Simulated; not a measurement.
# HgSb3: candidate structures, part 3 of 4

Aim: relax 2 candidate structures of HgSb3 by the same steps and rank them by energy.

DFT PBE, scalar-relativistic, plane waves, PAW. The steps go on from the part before.

**6. Coarse relaxation (candidate B)**

The input, input.yaml:

```yaml
crystal:
  lattice:
    - [4.992547473, 0.0, 0.0]
    - [-2.4962737365, 4.3236729413, 0.0]
    - [0.0, 0.0, 5.2691157758]
  atoms:
    - { symbol: Hg, position: [0.0, 0.0, 0.0] }
    - { symbol: Sb, position: [0.0, 0.0, 0.5] }
    - { symbol: Sb, position: [0.3333333333, 0.6666666667, 0.0] }
    - { symbol: Sb, position: [0.6666666667, 0.3333333333, 0.0] }
basis:
  ecutwfc: 420
kpoints:
  mp_grid: { grid: [6, 6, 4] }
hamiltonian:
  xc: pbe
scf:
  occupations: { method: gaussian, width: 0.1 }
  lower_state_search: "off"
output:
  forces: true
  stress: true
  eigenvalues: true
relax:
  adjacent_minimum: "off"
  f_tol: 0.04
  max_steps: 70
  cell: { stress_tol: 0.4 }
```

The run is started by

```console
$ dft run input.yaml --threads 1 --pin off --max-ram 2560MiB --backend cpu --events-out ev --progress --plain --runs-dir out
```

The log of the run:

```text
Warning: RAYON_NUM_THREADS=1 ignored (pool sized by the plan → 1); use --threads N
Engine: dft, aarch64-unknown-linux-gnu
Pseudopotentials: kind: paw
Pseudopotential: Hg, paw, valence charge 20, recommended cutoff 420 eV (normal), Hg.paw
Pseudopotential: Sb, paw, valence charge 15, recommended cutoff 420 eV (normal), Sb.paw
Functional definition: PBE
  parameter kappa = 0.804
  parameter beta = 0.06672455060314922
  exchange = pbe_x(kappa = kappa, mu = beta*pi^2/3)
  correlation = pbe_c(beta = beta)
Crystal: 4 atoms, lattice volume = 113.740 Å³
Basis set: ecut = 420 eV, 2231 PW (Γ), exchange–correlation on 72×72×72 points (8 copies of the dense FFT grid, shifted against one another)
Bands: 39, of which v1, the nominal top of the filled ones, is band 33 counted from 1 (32 counted from 0)
Symmetry: 24 space group operations
Space group: P6/mmm (ITA 191), of the structure as read, at distance tolerance 4.8e-5 Å
k-points: 21 of 144
Non-local potential: Hg, projectors of the file, l = 0: 3, l = 1: 2, l = 2: 2, l = 3: 1
Non-local potential: Sb, projectors of the file, l = 0: 2, l = 1: 2, l = 2: 2, l = 3: 2
PAW form: soft (Blöchl's): semilocal exchange-correlation on the pseudo side does not see the compensation charge
PAW one-centre angular grid: Hg, 590 points (default); XC on 64 Gauss nodes
PAW one-centre angular grid: Sb, 590 points (default); XC on 64 Gauss nodes
Initial density: superposition of atomic densities (neutral atoms: chi_scale 0, normalization atom), corrected by the library's trained network
Initial wavefunctions: pseudopotential atomic-orbital guess
Functional: x = pbe(κ = 0.804, μ = 0.2195149727645171), c = pbe(β = 0.06672455060314922)
SCF iter   1: F=—  HF=-33262.716781 eV  |F-HF|=—  |Δ(HF+E_count)|=         —  Δρ=3.06e-3  dr2=2.55e-2  ethr=1.77e-3  ⟨swp⟩=7.7  Hψ=3464  notcnv=0
preconditioner: auto → LDOS  [metal: Δε(μ)=0.023 eV  Ē_g=9.542 eV  σ=0.100 eV  W_gap=0.13  n_scr=22 (ndim 8)  ℏωp=18.1 eV  f_vac=0.058  D(μ)=5.06/eV (n_scr^D=52)  β→1.0]
SCF iter   2: F=—  HF=-33262.715057 eV  |F-HF|=—  |Δ(HF+E_count)|=   1.72e-3  Δρ=1.35e-3  dr2=2.14e-3  ethr=3.93e-5  ⟨swp⟩=2.0  Hψ=1235  notcnv=0
SCF iter   3: F=—  HF=-33262.714655 eV  |F-HF|=—  |Δ(HF+E_count)|=   4.02e-4  Δρ=8.50e-4  dr2=9.22e-4  ethr=3.29e-6  ⟨swp⟩=2.0  Hψ=1473  notcnv=0  defer=1
SCF iter   4: F=—  HF=-33262.714403 eV  |F-HF|=—  |Δ(HF+E_count)|=   2.52e-4  Δρ=1.26e-4  dr2=4.15e-5  ethr=1.42e-6  ⟨swp⟩=2.0  Hψ=1402  notcnv=0
SCF iter   5: F=—  HF=-33262.714388 eV  |F-HF|=—  |Δ(HF+E_count)|=   1.55e-5  Δρ=3.74e-5  dr2=2.74e-6  ethr=6.39e-8  ⟨swp⟩=2.0  Hψ=1004  notcnv=0
SCF iter   6: F=—  HF=-33262.714388 eV  |F-HF|=—  |Δ(HF+E_count)|=   1.93e-7  Δρ=7.58e-6  dr2=1.26e-7  ethr=4.21e-9  ⟨swp⟩=2.0  Hψ=1027  notcnv=0
SCF iter   7: F=-33262.714388 eV  HF=-33262.714388 eV  |F-HF|=4.82e-9  |Δ(HF+E_count)|=   4.82e-9  Δρ=1.85e-6  dr2=6.75e-9  ethr=1.54e-10  ⟨swp⟩=9.7  Hψ=3383  notcnv=0
SCF 1 converged in 7 iterations: F = -33262.714388 eV  dr2 = 6.75e-9
relax step   1: F+E_penalty+E_count = -33262.71438770 eV  Δ(F+E_penalty+E_count) = +0.000e0 eV  max|allowed force component| = 1.989e-16 eV/Å  Δτ_max = 0.0000 Å  P = +16.764 GPa  Ω = 113.740 Å³  (7 SCF iters, dr2 threshold 1.00e-7 eV, accepted)
Crystal: 4 atoms, lattice volume = 128.748 Å³
Basis set: ecut = 420 eV, 2509 PW (Γ), exchange–correlation on 72×72×72 points (8 copies of the dense FFT grid, shifted against one another)
Initial density: handed on by an earlier stage of this run
Initial wavefunctions: those handed on with the density
iter 1 solved again at ethr=1.35e-4 eV; its pass at ethr=3.10e-3 eV (dr2=8.77e-2 eV) is discarded
SCF iter   1: F=—  HF=-33263.820713 eV  |F-HF|=—  |Δ(HF+E_count)|=         —  Δρ=4.92e-3  dr2=8.81e-2  ethr=1.35e-4  ⟨swp⟩=1.0  Hψ=4689  notcnv=0
preconditioner: auto → LDOS  [metal: Δε(μ)=0.050 eV  Ē_g=8.955 eV  σ=0.100 eV  W_gap=0.28  n_scr=28 (ndim 8)  ℏωp=17.0 eV  f_vac=0.082  D(μ)=5.15/eV (n_scr^D=40)  β→1.0]
SCF iter   2: F=—  HF=-33263.798599 eV  |F-HF|=—  |Δ(HF+E_count)|=   2.21e-2  Δρ=2.33e-3  dr2=6.29e-3  ethr=1.35e-4  ⟨swp⟩=2.0  Hψ=1158  notcnv=0
SCF iter   3: F=—  HF=-33263.797504 eV  |F-HF|=—  |Δ(HF+E_count)|=   1.10e-3  Δρ=1.47e-3  dr2=2.63e-3  ethr=9.68e-6  ⟨swp⟩=2.0  Hψ=1670  notcnv=0
SCF iter   4: F=—  HF=-33263.796734 eV  |F-HF|=—  |Δ(HF+E_count)|=   7.70e-4  Δρ=1.67e-4  dr2=3.82e-5  ethr=4.05e-6  ⟨swp⟩=2.0  Hψ=1426  notcnv=0
SCF iter   5: F=—  HF=-33263.796708 eV  |F-HF|=—  |Δ(HF+E_count)|=   2.63e-5  Δρ=3.04e-5  dr2=1.19e-6  ethr=5.88e-8  ⟨swp⟩=2.0  Hψ=1233  notcnv=0
SCF iter   6: F=-33263.796709 eV  HF=-33263.796709 eV  |F-HF|=1.66e-8  |Δ(HF+E_count)|=   6.40e-7  Δρ=8.23e-6  dr2=9.70e-8  ethr=6.15e-10  ⟨swp⟩=9.3  Hψ=3446  notcnv=0
SCF 2 converged in 6 iterations: F = -33263.796709 eV  dr2 = 9.70e-8
relax step   2: F+E_penalty+E_count = -33263.79670868 eV  Δ(F+E_penalty+E_count) = -1.082e0 eV  max|allowed force component| = 1.619e-16 eV/Å  Δτ_max = 0.0000 Å  P = +6.332 GPa  Ω = 128.748 Å³  energy of the carried Pulay correction = -3.744e-3 eV  (6 SCF iters, dr2 threshold 4.00e-7 eV, accepted)
Crystal: 4 atoms, lattice volume = 139.903 Å³
Basis set: ecut = 420 eV, 2713 PW (Γ), exchange–correlation on 72×72×72 points (8 copies of the dense FFT grid, shifted against one another)
iter 1 solved again at ethr=3.08e-5 eV; its pass at ethr=3.10e-3 eV (dr2=2.01e-2 eV) is discarded
SCF iter   1: F=—  HF=-33264.085716 eV  |F-HF|=—  |Δ(HF+E_count)|=         —  Δρ=2.45e-3  dr2=1.96e-2  ethr=3.08e-5  ⟨swp⟩=2.0  Hψ=4287  notcnv=0
preconditioner: auto → LDOS  [metal: Δε(μ)=0.042 eV  Ē_g=8.498 eV  σ=0.100 eV  W_gap=0.23  n_scr=28 (ndim 8)  ℏωp=16.3 eV  f_vac=0.104  D(μ)=5.06/eV (n_scr^D=28)  β→1.0]
SCF iter   2: F=—  HF=-33264.080627 eV  |F-HF|=—  |Δ(HF+E_count)|=   5.09e-3  Δρ=1.42e-3  dr2=2.22e-3  ethr=3.01e-5  ⟨swp⟩=2.0  Hψ=1091  notcnv=0
SCF iter   3: F=—  HF=-33264.080101 eV  |F-HF|=—  |Δ(HF+E_count)|=   5.25e-4  Δρ=6.58e-4  dr2=6.41e-4  ethr=3.41e-6  ⟨swp⟩=2.0  Hψ=1526  notcnv=0
SCF iter   4: F=—  HF=-33264.079934 eV  |F-HF|=—  |Δ(HF+E_count)|=   1.67e-4  Δρ=2.51e-4  dr2=1.24e-4  ethr=9.86e-7  ⟨swp⟩=2.0  Hψ=979  notcnv=0
SCF iter   5: F=—  HF=-33264.079910 eV  |F-HF|=—  |Δ(HF+E_count)|=   2.45e-5  Δρ=6.05e-5  dr2=6.46e-6  ethr=1.90e-7  ⟨swp⟩=2.0  Hψ=1047  notcnv=0
SCF iter   6: F=-33264.079908 eV  HF=-33264.079908 eV  |F-HF|=1.28e-7  |Δ(HF+E_count)|=   1.31e-6  Δρ=9.52e-6  dr2=1.80e-7  ethr=6.15e-10  ⟨swp⟩=6.3  Hψ=3966  notcnv=0
SCF 3 converged in 6 iterations: F = -33264.079908 eV  dr2 = 1.80e-7
relax step   3: F+E_penalty+E_count = -33264.07990821 eV  Δ(F+E_penalty+E_count) = -2.832e-1 eV  max|allowed force component| = 3.701e-17 eV/Å  Δτ_max = 0.0000 Å  P = +1.563 GPa  Ω = 139.903 Å³  energy of the carried Pulay correction = -6.228e-3 eV  (6 SCF iters, dr2 threshold 4.00e-7 eV, accepted)
Crystal: 4 atoms, lattice volume = 144.019 Å³
Basis set: ecut = 420 eV, 2761 PW (Γ), exchange–correlation on 72×72×72 points (8 copies of the dense FFT grid, shifted against one another)
iter 1 solved again at ethr=2.87e-6 eV; its pass at ethr=3.10e-3 eV (dr2=1.87e-3 eV) is discarded
SCF iter   1: F=—  HF=-33264.106057 eV  |F-HF|=—  |Δ(HF+E_count)|=         —  Δρ=7.64e-4  dr2=1.87e-3  ethr=2.87e-6  ⟨swp⟩=1.6  Hψ=4565  notcnv=0
preconditioner: auto → LDOS  [metal: Δε(μ)=0.007 eV  Ē_g=8.329 eV  σ=0.100 eV  W_gap=0.04  n_scr=28 (ndim 8)  ℏωp=16.1 eV  f_vac=0.107  D(μ)=5.18/eV (n_scr^D=28)  β→1.0]
SCF iter   2: F=—  HF=-33264.105584 eV  |F-HF|=—  |Δ(HF+E_count)|=   4.72e-4  Δρ=4.54e-4  dr2=2.34e-4  ethr=2.87e-6  ⟨swp⟩=2.0  Hψ=1385  notcnv=0
SCF iter   3: F=—  HF=-33264.105534 eV  |F-HF|=—  |Δ(HF+E_count)|=   5.07e-5  Δρ=1.91e-4  dr2=5.65e-5  ethr=3.60e-7  ⟨swp⟩=2.0  Hψ=1502  notcnv=0
SCF iter   4: F=—  HF=-33264.105520 eV  |F-HF|=—  |Δ(HF+E_count)|=   1.41e-5  Δρ=6.52e-5  dr2=8.73e-6  ethr=8.70e-8  ⟨swp⟩=2.0  Hψ=944  notcnv=0
SCF iter   5: F=—  HF=-33264.105517 eV  |F-HF|=—  |Δ(HF+E_count)|=   2.25e-6  Δρ=1.57e-5  dr2=4.33e-7  ethr=1.34e-8  ⟨swp⟩=2.0  Hψ=1088  notcnv=0
SCF iter   6: F=-33264.105517 eV  HF=-33264.105517 eV  |F-HF|=1.42e-8  |Δ(HF+E_count)|=   7.41e-8  Δρ=2.87e-6  dr2=1.98e-8  ethr=6.15e-10  ⟨swp⟩=5.9  Hψ=3009  notcnv=0
SCF 4 converged in 6 iterations: F = -33264.105517 eV  dr2 = 1.98e-8
relax step   4: F+E_penalty+E_count = -33264.10551734 eV  Δ(F+E_penalty+E_count) = -2.561e-2 eV  max|allowed force component| = 2.579e-16 eV/Å  Δτ_max = 0.0000 Å  P = +0.213 GPa  Ω = 144.019 Å³  energy of the carried Pulay correction = -7.083e-3 eV  (6 SCF iters, dr2 threshold 4.00e-7 eV, accepted)
Basis set: ecut = 420 eV, 2761 PW (Γ), exchange–correlation on 80×80×80 points (8 copies of the dense FFT grid, shifted against one another)
Initial wavefunctions: pseudopotential atomic-orbital guess (no wavefunctions were taken with the density)
iter 1 solved again at ethr=4.09e-7 eV; its pass at ethr=3.10e-3 eV (dr2=2.66e-4 eV) is discarded
SCF iter   1: F=—  HF=-33264.110796 eV  |F-HF|=—  |Δ(HF+E_count)|=         —  Δρ=5.35e-4  dr2=2.23e-5  ethr=4.09e-7  ⟨swp⟩=3.0  Hψ=5259  notcnv=0
preconditioner: auto → LDOS  [metal: Δε(μ)=0.008 eV  Ē_g=8.312 eV  σ=0.100 eV  W_gap=0.04  n_scr=28 (ndim 8)  ℏωp=16.1 eV  f_vac=0.106  D(μ)=5.23/eV (n_scr^D=40)  β→1.0]
SCF iter   2: F=—  HF=-33264.117201 eV  |F-HF|=—  |Δ(HF+E_count)|=   6.40e-3  Δρ=5.82e-5  dr2=4.93e-6  ethr=3.44e-8  ⟨swp⟩=2.5  Hψ=1514  notcnv=0
SCF iter   3: F=—  HF=-33264.117204 eV  |F-HF|=—  |Δ(HF+E_count)|=   2.63e-6  Δρ=2.16e-5  dr2=5.24e-7  ethr=7.58e-9  ⟨swp⟩=2.0  Hψ=1509  notcnv=0
SCF iter   4: F=—  HF=-33264.117206 eV  |F-HF|=—  |Δ(HF+E_count)|=   2.05e-6  Δρ=5.49e-6  dr2=9.96e-8  ethr=8.05e-10  ⟨swp⟩=2.0  Hψ=1485  notcnv=0
SCF iter   5: F=—  HF=-33264.117206 eV  |F-HF|=—  |Δ(HF+E_count)|=   1.53e-7  Δρ=2.71e-6  dr2=2.09e-8  ethr=1.53e-10  ⟨swp⟩=2.0  Hψ=1092  notcnv=0
SCF iter   6: F=-33264.117206 eV  HF=-33264.117206 eV  |F-HF|=6.55e-11  |Δ(HF+E_count)|=   1.47e-9  Δρ=7.03e-7  dr2=1.70e-9  ethr=3.94e-12  ⟨swp⟩=3.8  Hψ=3603  notcnv=0
SCF 5 converged in 6 iterations: F = -33264.117206 eV  dr2 = 1.70e-9
relax step   5: F+E_penalty+E_count = -33264.11720576 eV  Δ(F+E_penalty+E_count) = -1.169e-2 eV  max|allowed force component| = 2.949e-16 eV/Å  Δτ_max = 0.0000 Å  P = +0.374 GPa  Ω = 144.019 Å³  stress off target by 5.73e-1 GPa  SCF on the basis re-selected at this cell (its energy is not comparable with the rows above)  (6 SCF iters)
basis re-selected at this cell: Δ(F+E_penalty+E_count) = -1.169e-2 eV, ΔP = +0.161 GPa vs the last step (what re-selecting the basis moved, of the pressure what is left beyond the Pulay correction that the steps carried, after the strain that the cell walked since its last selection, with what the two solves' SCF thresholds leave and, on support functions, any second-order correction that the steps lacked; it is no measure of the basis error at this ecutwfc). The dense FFT grid was sized anew with the basis: this SCF ran on 40×40×40 points, the steps before it on 36×36×36, so part of this shift can come from that change (see relax.cell in the input reference). This SCF's stress stands 5.73e-1 GPa from its target on what of the cell is left free (relax.cell.stress_tol is 4.00e-1 GPa) and its largest allowed force component is 2.95e-16 eV/Å (relax.f_tol is 4.00e-2 eV/Å): not within both, so this SCF does not close the relaxation
Crystal: 4 atoms, lattice volume = 144.714 Å³
iter 1 solved again at ethr=3.48e-7 eV; its pass at ethr=3.10e-3 eV (dr2=2.26e-4 eV) is discarded
SCF iter   1: F=—  HF=-33264.119794 eV  |F-HF|=—  |Δ(HF+E_count)|=         —  Δρ=2.32e-4  dr2=2.10e-4  ethr=3.48e-7  ⟨swp⟩=2.1  Hψ=4509  notcnv=0
preconditioner: auto → LDOS  [metal: Δε(μ)=0.006 eV  Ē_g=8.294 eV  σ=0.100 eV  W_gap=0.03  n_scr=28 (ndim 8)  ℏωp=16.0 eV  f_vac=0.105  D(μ)=5.10/eV (n_scr^D=28)  β→1.0]
SCF iter   2: F=—  HF=-33264.119775 eV  |F-HF|=—  |Δ(HF+E_count)|=   1.95e-5  Δρ=6.20e-5  dr2=1.30e-5  ethr=3.24e-7  ⟨swp⟩=1.5  Hψ=837  notcnv=0
SCF iter   3: F=—  HF=-33264.119775 eV  |F-HF|=—  |Δ(HF+E_count)|=   1.45e-7  Δρ=2.77e-5  dr2=9.10e-7  ethr=2.00e-8  ⟨swp⟩=2.2  Hψ=1212  notcnv=0
SCF iter   4: F=-33264.119774 eV  HF=-33264.119774 eV  |F-HF|=6.47e-8  |Δ(HF+E_count)|=   3.09e-7  Δρ=8.33e-6  dr2=9.92e-8  ethr=6.15e-10  ⟨swp⟩=6.9  Hψ=3247  notcnv=0
SCF 6 converged in 4 iterations: F = -33264.119774 eV  dr2 = 9.92e-8
relax step   6: F+E_penalty+E_count = -33264.11977439 eV  Δ(F+E_penalty+E_count) = -2.569e-3 eV  max|allowed force component| = 1.110e-16 eV/Å  Δτ_max = 0.0000 Å  P = +0.154 GPa  Ω = 144.714 Å³  energy of the carried Pulay correction = -1.144e-4 eV  (4 SCF iters, dr2 threshold 4.00e-7 eV, accepted)
iter 1 solved again at ethr=4.09e-7 eV; its pass at ethr=3.10e-3 eV (dr2=2.66e-4 eV) is discarded
SCF iter   1: F=—  HF=-33264.119598 eV  |F-HF|=—  |Δ(HF+E_count)|=         —  Δρ=9.33e-5  dr2=4.07e-7  ethr=4.09e-7  ⟨swp⟩=3.0  Hψ=5265  notcnv=0
preconditioner: auto → LDOS  [metal: Δε(μ)=0.003 eV  Ē_g=8.294 eV  σ=0.100 eV  W_gap=0.02  n_scr=28 (ndim 8)  ℏωp=16.0 eV  f_vac=0.105  D(μ)=5.13/eV (n_scr^D=28)  β→1.0]
SCF iter   2: F=—  HF=-33264.119913 eV  |F-HF|=—  |Δ(HF+E_count)|=   3.16e-4  Δρ=7.99e-6  dr2=8.11e-8  ethr=6.26e-10  ⟨swp⟩=2.4  Hψ=1525  notcnv=0
SCF iter   3: F=—  HF=-33264.119913 eV  |F-HF|=—  |Δ(HF+E_count)|=   1.21e-7  Δρ=3.39e-6  dr2=1.14e-8  ethr=1.25e-10  ⟨swp⟩=2.0  Hψ=1503  notcnv=0
SCF iter   4: F=-33264.119913 eV  HF=-33264.119913 eV  |F-HF|=4.64e-9  |Δ(HF+E_count)|=   9.07e-8  Δρ=7.21e-7  dr2=9.84e-10  ethr=3.94e-12  ⟨swp⟩=7.2  Hψ=3216  notcnv=0
SCF 7 converged in 4 iterations: F = -33264.119913 eV  dr2 = 9.84e-10
relax step   7: F+E_penalty+E_count = -33264.11991332 eV  Δ(F+E_penalty+E_count) = -1.389e-4 eV  max|allowed force component| = 1.295e-16 eV/Å  Δτ_max = 0.0000 Å  P = +0.153 GPa  Ω = 144.714 Å³  stress off target by 2.03e-1 GPa  SCF on the basis re-selected at this cell (its energy is not comparable with the rows above)  (4 SCF iters)
basis re-selected at this cell: Δ(F+E_penalty+E_count) = -1.389e-4 eV, ΔP = -0.001 GPa vs the last step (what re-selecting the basis moved, of the pressure what is left beyond the Pulay correction that the steps carried, after the strain that the cell walked since its last selection, with what the two solves' SCF thresholds leave and, on support functions, any second-order correction that the steps lacked; it is no measure of the basis error at this ecutwfc). This SCF's stress stands 2.03e-1 GPa from its target on what of the cell is left free (relax.cell.stress_tol is 4.00e-1 GPa) and its largest allowed force component is 1.30e-16 eV/Å (relax.f_tol is 4.00e-2 eV/Å): within both
SCF converged after 4 iterations
Free energy (F): -33264.119913 eV
Harris-Foulkes:  -33264.119913 eV  (|F-HF|=4.64e-9)
Internal energy: -33264.094258 eV  (E = F + TS)
E sigma→0 (E₀):  -33264.107085 eV
Entropy (-TS):   -0.025656 eV (-6.414 meV/atom)
Fermi energy:    7.481759 eV
--- Per-component energies (eV) ---
  E_band       = -1147.241095
  E_kinetic    = 1220.303223
  E_local      = -9556.335622  (includes V_loc(G=0)·N_el)
  E_nonlocal   = 1155.125144
  E_hartree    = 4249.833191
  E_xc         = -633.188082
  E_vxc        = -547.403950  (∫ρ·V_xc dr)
  E_paw        = -23666.818016  (= ΣΔE_a)
  E_vpaw       = -1918.599339  (= ΣTr[D̂ρ^β])
  E_aug_tail   = 0.000924  (compensation charges beyond the density's cutoff)
  E_ewald      = -6033.015020
  E_smearing   = -0.025656  (= −TS)
  E_closure    = 0.000000  (closes the sum)
  Σ components = -33264.119913   (vs F -33264.119913, Δ=0.00e0)
--- Forces (eV/Å), atoms counted from 1 ---
  atom   1  Hg     0.00000000     0.00000000     0.00000000
  atom   2  Sb     0.00000000     0.00000000     0.00000000
  atom   3  Sb     0.00000000    -0.00000000    -0.00000000
  atom   4  Sb    -0.00000000     0.00000000     0.00000000
  max |Σ_I F_I| component: 9.25e-18 eV/Å
--- Stress (GPa, compression-positive) ---
        0.128350      -0.000000       0.000000
       -0.000000       0.128350       0.000000
        0.000000       0.000000       0.202979
  P = ⅓ Tr σ = 0.1532 GPa (1.532 kbar)
--- Band table (eV; the first three rows and the last of 21) ---
  k-point 0: bands = ["-107.7785", "-56.2822", "-56.1950", "-56.1950", "-21.6318", "-21.6318", "-21.6036", "-21.5921", "-21.5921", "-21.5897", "-21.5897", "-21.5671", "-21.5671", "-21.5504", "-21.4959", "-21.4544", "-21.4544", "-21.4268", "-21.4268", "-3.6077", "-2.0689", "0.0816", "0.0816", "0.2895", "0.2895", "0.6975", "1.5136", "4.1716", "5.4868", "5.4868", "5.7250", "5.7250", "5.8731", "7.5429", "8.8526", "8.8526", "8.9183", "11.5189", "14.0520"]
  k-point 1: bands = ["-107.7785", "-56.2823", "-56.1950", "-56.1950", "-21.6318", "-21.6318", "-21.6036", "-21.5921", "-21.5921", "-21.5897", "-21.5897", "-21.5670", "-21.5670", "-21.5504", "-21.4924", "-21.4542", "-21.4542", "-21.4267", "-21.4267", "-3.4871", "-1.8750", "0.0827", "0.0827", "0.2549", "0.2549", "0.5999", "0.7130", "3.9217", "5.5160", "5.5160", "5.9939", "6.0513", "6.0513", "8.2975", "8.2975", "8.6813", "8.7789", "12.7198", "12.7198"]
  k-point 2: bands = ["-107.7785", "-56.2824", "-56.1950", "-56.1950", "-21.6318", "-21.6318", "-21.6035", "-21.5922", "-21.5922", "-21.5898", "-21.5898", "-21.5670", "-21.5670", "-21.5503", "-21.4889", "-21.4541", "-21.4541", "-21.4267", "-21.4267", "-3.3644", "-1.4254", "-0.4475", "0.0838", "0.0838", "0.2213", "0.2213", "0.7287", "3.8947", "5.5461", "5.5461", "5.6807", "6.6085", "6.6085", "7.5490", "7.5490", "8.4710", "11.7167", "12.1790", "12.1790"]
  k-point 20: bands = ["-107.7785", "-56.2824", "-56.1950", "-56.1950", "-21.6612", "-21.6271", "-21.6271", "-21.5948", "-21.5796", "-21.5796", "-21.5643", "-21.5604", "-21.5604", "-21.5600", "-21.4888", "-21.4541", "-21.4541", "-21.4267", "-21.4267", "-1.7896", "-1.7896", "-1.2814", "-0.4495", "0.1870", "0.1870", "0.4826", "0.4826", "0.8489", "5.6390", "5.6390", "6.8214", "7.1358", "7.1358", "8.6823", "8.6823", "11.3166", "12.0149", "12.0734", "13.6633"]
--- Relaxed structure (5 steps of the walk, 5 accepted, 2 SCFs on fresh bases) ---
  F+E_penalty+E_count = -33264.11991332 eV   max|allowed force component| = 1.295e-16 eV/Å   (the final SCF, on the basis selected at the relaxed cell)
  cell:  # Å, volume = 144.7139 Å³
    - [5.507210605138545, 4.349435866958211e-33, -1.3738621912003394e-17]
    - [-2.7536053025692726, 4.769384288041051, 6.869310956001697e-18]
    - [-1.4499689756600646e-17, 5.585251056369109e-34, 5.50955181564039]
  atoms:
    - { symbol: Hg, position: [-4.846987668700374e-34, 1.6703939889933653e-35, -2.967364920549937e-67] }
    - { symbol: Sb, position: [-1.925929944387236e-34, -1.688953922204403e-34, 0.4999999999999999] }
    - { symbol: Sb, position: [0.3333333333333333, 0.6666666666666667, 2.774000928874199e-34] }
    - { symbol: Sb, position: [0.6666666666666667, 0.3333333333333333, 0.0] }
```

It took 45 s on 1 thread of Arm Neoverse V1, shared host; peak memory 0.43 GiB.

Step by step:

| step | E - E(step 1) (eV/cell) | largest force component (eV/Å) | pressure (GPa) | volume (Å³) |
| --- | --- | --- | --- | --- |
| 1 | 0.0000 | 0.0000 | 16.76 | 113.74 |
| 2 | -1.0823 | 0.0000 | 6.33 | 128.75 |
| 3 | -1.3655 | 0.0000 | 1.56 | 139.90 |
| 4 | -1.3911 | 0.0000 | 0.21 | 144.02 |
| 5 | -1.4028 | 0.0000 | 0.37 | 144.02 |
| 6 | -1.4054 | 0.0000 | 0.15 | 144.71 |
| 7 | -1.4055 | 0.0000 | 0.15 | 144.71 |

Step 1 is the start. Steps 5, 7 each repeat the geometry before them on a plane-wave basis chosen anew, so the energy can jump there without any move.

|  | before | after | change |
| --- | --- | --- | --- |
| a (Å) | 4.993 | 5.507 | +10.3 % |
| b (Å) | 4.993 | 5.507 | +10.3 % |
| c (Å) | 5.269 | 5.510 | +4.6 % |
| volume (Å³/atom) | 28.43 | 36.18 | +27.2 % |
| shortest distance (Å) | 2.635 | 2.755 | +4.6 % |
| space group (0.01 Å) | P6/mmm | P6/mmm | same |

The run keeps the 24 symmetry operations of the start, so it could not have lowered the symmetry.

[end of part 3 of 4]
